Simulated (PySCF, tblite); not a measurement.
**Ge3PH8 radical: geometry, infrared bands and EPR parameters**

Wanted: the infrared bands and EPR parameters of Ge3PH8 radical (`[PH2][GeH2][GeH][GeH3]`), by calculation.

Computed with tblite 0.8.0 and PySCF 2.14.0, with density-fitted response routines of our own, on a single molecule in the gas phase. Atoms are numbered from 0 throughout.

**1. Starting geometry**

12 atoms, charge 0, multiplicity 2; geometry from: force field or distance geometry start.

Bonds of the start (Å): P0–Ge1 2.29, Ge1–Ge2 2.40, Ge2–Ge3 2.37, P0–H4 1.45, P0–H5 1.45, Ge1–H6 1.54, Ge1–H7 1.57, Ge2–H8 1.55, Ge3–H9 1.56, Ge3–H10 1.55, Ge3–H11 1.54.

**2. Geometry optimisation with GFN2-xTB**

The job: settings as JSON, then the geometry in Å.

```
{"job": {"kind": "relax", "xc": "GFN2-xTB", "basis": "xTB"}, "charge": 0, "multiplicity": 2}
P     -2.348400    -0.696200     0.570400
Ge    -1.286800     1.312200     0.318900
Ge     0.705900     0.982200    -0.974000
Ge     2.054400    -0.680100     0.053100
H     -1.165300    -1.390400     1.029200
H     -2.184300    -1.064600    -0.824700
H     -2.215300     2.317600    -0.393500
H     -0.889000     1.862100     1.729500
H      0.304500     0.507100    -2.396800
H      1.277900    -2.031800     0.094800
H      2.384000    -0.253200     1.509800
H      3.363700    -0.865500    -0.742800
```

Command:

```
OMP_NUM_THREADS=1 python probes_run.py task.json out
```

The driver reads the jobs from task.json and runs them one after another.

Log:

```text
step      E/eV     max force
  0    -335.83109    1.296
  1    -335.91188    1.172
  2    -336.07975    1.415
  3    -336.12481    0.942
  4    -336.21944    0.433
  5    -336.23129    0.448
  6    -336.24953    0.263
  7    -336.25525    0.278
  8    -336.26340    0.253
  9    -336.26983    0.201
 10    -336.27538    0.240
 11    -336.27849    0.225
 12    -336.28124    0.175
 13    -336.28365    0.122
 14    -336.28534    0.102
 15    -336.28641    0.094
 16    -336.28730    0.094
 17    -336.28814    0.102
 18    -336.28882    0.086
 19    -336.28934    0.090
 20    -336.28982    0.074
 21    -336.29040    0.084
 22    -336.29096    0.077
 23    -336.29136    0.043
 24    -336.29162    0.037
 25    -336.29188    0.052
 26    -336.29218    0.062
 27    -336.29242    0.041
 28    -336.29256    0.027
 29    -336.29267    0.027
 30    -336.29279    0.033
 31    -336.29296    0.036
 32    -336.29315    0.045
 33    -336.29334    0.044
 34    -336.29351    0.037
 35    -336.29366    0.030
 36    -336.29379    0.043
 37    -336.29394    0.054
 38    -336.29411    0.048
 39    -336.29427    0.036
 40    -336.29438    0.024
 41    -336.29445    0.023
 42    -336.29451    0.023
 43    -336.29458    0.031
 44    -336.29467    0.030
 45    -336.29474    0.023
 46    -336.29479    0.021
 47    -336.29484    0.021
 48    -336.29491    0.025
 49    -336.29503    0.036
 50    -336.29520    0.045
 51    -336.29539    0.038
 52    -336.29553    0.031
 53    -336.29561    0.023
 54    -336.29567    0.031
 55    -336.29577    0.044
 56    -336.29592    0.049
 57    -336.29610    0.043
 58    -336.29622    0.025
 59    -336.29627    0.013
 60    -336.29629    0.012
 61    -336.29631    0.017
 62    -336.29635    0.023
 63    -336.29640    0.020
 64    -336.29643    0.011
 65    -336.29644    0.006
```

Along the way: (not every step is listed)

```
step  energy from step 0 (eV)  largest force (eV/Å)
   0                   0.0000                1.2962
   1                  -0.0808                1.1716
   2                  -0.2487                1.4152
   3                  -0.2937                0.9424
   4                  -0.3884                0.4331
   5                  -0.4002                0.4479
   6                  -0.4184                0.2629
   7                  -0.4242                0.2783
   8                  -0.4323                0.2534
  13                  -0.4526                0.1219
  18                  -0.4577                0.0860
  23                  -0.4603                0.0432
  28                  -0.4615                0.0270
  33                  -0.4622                0.0444
  38                  -0.4630                0.0480
  43                  -0.4635                0.0308
  48                  -0.4638                0.0251
  53                  -0.4645                0.0229
  58                  -0.4651                0.0249
  60                  -0.4652                0.0124
  61                  -0.4652                0.0166
  62                  -0.4653                0.0229
  63                  -0.4653                0.0199
  64                  -0.4653                0.0110
  65                  -0.4654                0.0060
```

Close pairs (by a distance rule), those that changed most:

```
   bond  before (Å)  after (Å)  change (Å)
Ge1–Ge2       2.398      2.488      +0.089
Ge2–Ge3       2.374      2.460      +0.086
  P0–H5       1.452      1.388      -0.064
  P0–H4       1.446      1.390      -0.057
 Ge3–H9       1.559      1.518      -0.041
Ge3–H10       1.553      1.514      -0.039
 Ge2–H8       1.553      1.591      +0.038
Ge3–H11       1.543      1.509      -0.035
```

The next job starts from the end point, and lists it.

**3. Infrared spectrum with GFN2-xTB**

The job: settings as JSON, then the geometry in Å.

```
{"job": {"kind": "ir", "xc": "GFN2-xTB", "basis": "xTB"}, "charge": 0, "multiplicity": 2}
P     -2.426638    -0.649504     0.586398
Ge    -1.268677     1.331019     0.264600
Ge     0.864347     1.211480    -1.009612
Ge     2.131044    -0.654320    -0.027626
H     -1.319032    -1.358503     1.036078
H     -2.252091    -1.087441    -0.719464
H     -2.296993     2.295939    -0.335004
H     -1.129430     1.962581     1.655777
H      0.264679     0.368067    -2.217844
H      1.474014    -2.023044    -0.032097
H      2.487030    -0.466836     1.432361
H      3.472944    -0.930126    -0.659594
```

Log:

```text
mode    cm-1     km/mol
  1      13.5      0.20
  2      33.0      1.82
  3      52.6      0.84
  4      74.4      1.85
  5     103.9     11.58
  6     178.2      7.14
  7     222.1      5.84
  8     230.5      7.65
  9     283.9     19.42
 10     321.5     15.80
 11     337.1      9.79
 12     427.1     30.31
 13     492.3     29.06
 14     507.1    217.72
 15     623.1    269.89
 16     704.1     68.84
 17     715.7    394.85
 18     779.1    823.71
 19     861.4    234.84
 20     865.2    118.66
 21     874.6    183.72
 22    1116.7     12.53
 23    1509.9    685.74
 24    1723.5    414.40
 25    1797.5    123.43
 26    1811.3    650.75
 27    1907.4    577.62
 28    1949.7    520.47
 29    2255.9    138.49
 30    2319.5    124.53
```

Which atoms move in the most intense modes:

```
cm⁻¹  km/mol                        atoms
 623   269.9                      H8 79 %
 716   394.9    H5 45 %, H7 18 %, H4 14 %
 779   823.7  H10 31 %, H11 30 %, H9 28 %
1510   685.7                      H8 98 %
1724   414.4             H7 55 %, H6 43 %
1811   650.8             H6 54 %, H7 41 %
1907   577.6            H10 54 %, H9 37 %
1950   520.5           H11 78 %, H10 18 %
```

**4. g tensor and hyperfine couplings: B3LYP/def2-TZVP-core+pcH-1**

Same as in step 3 but for these lines:

```diff
@@ -1,2 +1,2 @@
-{"job": {"kind": "ir", "xc": "GFN2-xTB", "basis": "xTB"}, "charge": 0, "multiplicity": 2}
+{"job": {"kind": "epr", "basis": "pcH-1"}, "charge": 0, "multiplicity": 2}
 P     -2.426638    -0.649504     0.586398
```

With the program's defaults for keys left out, this is: UKS B3LYP, def2-TZVP-core on Ge, pcH-1 on H P, non-relativistic, mean-field spin-orbit, GIAO.

Log:

```text
UKS, coarse grid
  cycle   1  E = -6577.18371209  |g| = 2.25e+00
  cycle   2  E = -6577.09478868  |g| = 1.39e+00
  cycle   3  E = -6577.26827895  |g| = 6.25e-01
  cycle   4  E = -6577.33836140  |g| = 9.20e-02
  cycle   5  E = -6577.34346341  |g| = 2.74e-02
  cycle   6  E = -6577.34387493  |g| = 6.12e-03
  cycle   7  E = -6577.34388942  |g| = 2.22e-03
  cycle   8  E = -6577.34389167  |g| = 9.31e-04
UKS, final grid
  cycle   1  E = -6577.34391295  |g| = 8.15e-04
  cycle   2  E = -6577.34391268  |g| = 1.17e-03
  cycle   3  E = -6577.34391326  |g| = 1.16e-04
  cycle   4  E = -6577.34391327  |g| = 5.99e-05
  cycle   5  E = -6577.34391327  |g| = 1.75e-05
E = -6577.34391327 Eh   <S^2> = 0.7538 (exact 0.7500)
g shifts (ppm)      1          2          3
  rmc          -162       -162       -162
  gc             -2          0         14
  oz_so        1959      25260      47654
  total        1796      25099      47507
hyperfine (MHz)  atom isotope    a_iso     a_fc   dipolar eigenvalues
    0   31P      -9.92      -9.96    -56.58    -51.24    107.82
    1  73Ge     -12.84     -13.04     -9.73      3.83      5.90
    2  73Ge    -201.05    -203.05    -55.26     27.13     28.14
    3  73Ge     -22.24     -22.41     -6.93      2.94      3.99
    4    1H       2.47       2.45     -3.32      1.35      1.98
    5    1H       4.25       4.24     -3.19      0.92      2.27
    6    1H      -5.27      -5.30     -2.11     -0.43      2.54
    7    1H      -0.67      -0.70     -2.03     -0.31      2.34
    8    1H      33.45      33.19     -6.44      1.11      5.34
    9    1H      72.40      72.37     -1.59      0.21      1.38
   10    1H       2.71       2.67     -1.82     -0.52      2.34
   11    1H      -5.73      -5.75     -2.04     -0.79      2.82
```

Wall time 10 min (1 thread of Arm Neoverse V1, shared host); peak memory 1.6 GiB.

Principal g values 2.00411, 2.02742, 2.04983; g(iso) = 2.02712, against 2.00232 for a free electron.

Hyperfine couplings; where a row names several nuclei, a(iso) is their mean (it holds for fast rotation or exchange) and the dipolar term the largest among them:

```
      nuclei  isotope  a(iso) (MHz)  a(iso) (G, at g = 2.0023)  largest dipolar term (MHz)
         Ge2     73Ge        -201.0                      -71.7                       -55.3
          H8       1H          33.4                       11.9                        -6.4
H9, H10, H11       1H          23.1                        8.3                         2.8
         Ge3     73Ge         -22.2                       -7.9                        -6.9
         Ge1     73Ge         -12.8                       -4.6                        -9.7
          P0      31P          -9.9                       -3.5                       107.8
      H4, H5       1H           3.4                        1.2                        -3.3
      H6, H7       1H          -3.0                       -1.1                         2.5
```

Mulliken spin populations:

```
atom  value (e)
  P0       0.14
 Ge1       0.05
 Ge2       0.73
 Ge3       0.05
  H4       0.00
  H5       0.00
  H6       0.00
  H7       0.00
  H8       0.01
  H9       0.04
 H10       0.00
 H11       0.00
```

In first order the couplings over 0.8 MHz of 1H, 31P give 144 distinct lines over 44.7 G, if the averaged nuclei exchange fast; the same motion can average rows kept apart here too.

The fields below are evaluated on a grid from the run's orbitals.

ELF in a plane through or near 5 of the atoms.

Ten even steps from '0' (0.00) to '9' (1.00):
```
0000000000000000000000000000
0000000000123310000000000000
0000000002578863000000000000
0000000003788874100122000000
0000000004787775201588500000
0000000004663366424999940000
0003775225742258424999970000
0007999635762167242999960000
0019999611375375376488620000
0019999357265244232321000000
0006997235142014667631000000
0001332334541002576775200000
0000001599970035515288620000
0000001899980089818299840000
0000001799930099952899840000
0000000379600088756999720000
0000000012000044225887400000
0000000000000000012443000000
0000000000000000000000000000
0000000000000000000000000000
```
The map spans 12.4 Å across and 9.0 Å up, centred on the molecule. Atoms in the plane (x, y in Å): P0 (2.1, -1.5), Ge1 (1.7, 0.7), Ge3 (-2.2, 0.1), H6 (2.9, 1.4), H9 (-2.1, -1.4).

On the surface of density 0.002 e/bohr³ the electrostatic potential runs from -0.43 V near P0 to 0.97 V near H4.

The spin density lies nearest to Ge2 59 %; P0 11 %; Ge1 7 %; H8 7 %.

**5. Results**

| quantity | value |
| --- | --- |
| strongest single infrared mode (GFN2-xTB) | 779 cm⁻¹, 824 km/mol |
| zero-point energy (GFN2-xTB) | 35.9 kcal/mol |
| g(iso) (B3LYP) | 2.02712 |
| ⟨S²⟩ | 0.754 (exact 0.75) |
| largest a(iso) (averaged by class) | 73Ge on Ge2, -201.0 MHz |
| potential on the surface of density 0.002 e/bohr³, 1st and 99th percentile | -0.43 V and 0.97 V |

What this shows: Relaxing lowered the energy by 0.465 eV in 65 steps; the close pair that moved most is Ge1–Ge2, from 2.398 to 2.488 Å. No mode is imaginary among the 30: a minimum at this level. The strongest single mode, at 779 cm⁻¹, has its largest shares on H10, H11 and H9 (the list is cut at 3 atoms). GFN2-xTB is a fitted tight-binding method: band positions and strengths are rough. Its intensities can rank the bands wrongly. Most of the unpaired spin sits on Ge2 (0.73 e). The isotropic g lies 24.8 ppt above the free-electron value. The hyperfine terms hold no scalar relativity, which the heavier nuclei need. These values are for one conformer; the search (at its own cheap level) found 1 more, at 0.14 kcal/mol, and measured spectra average over such forms.
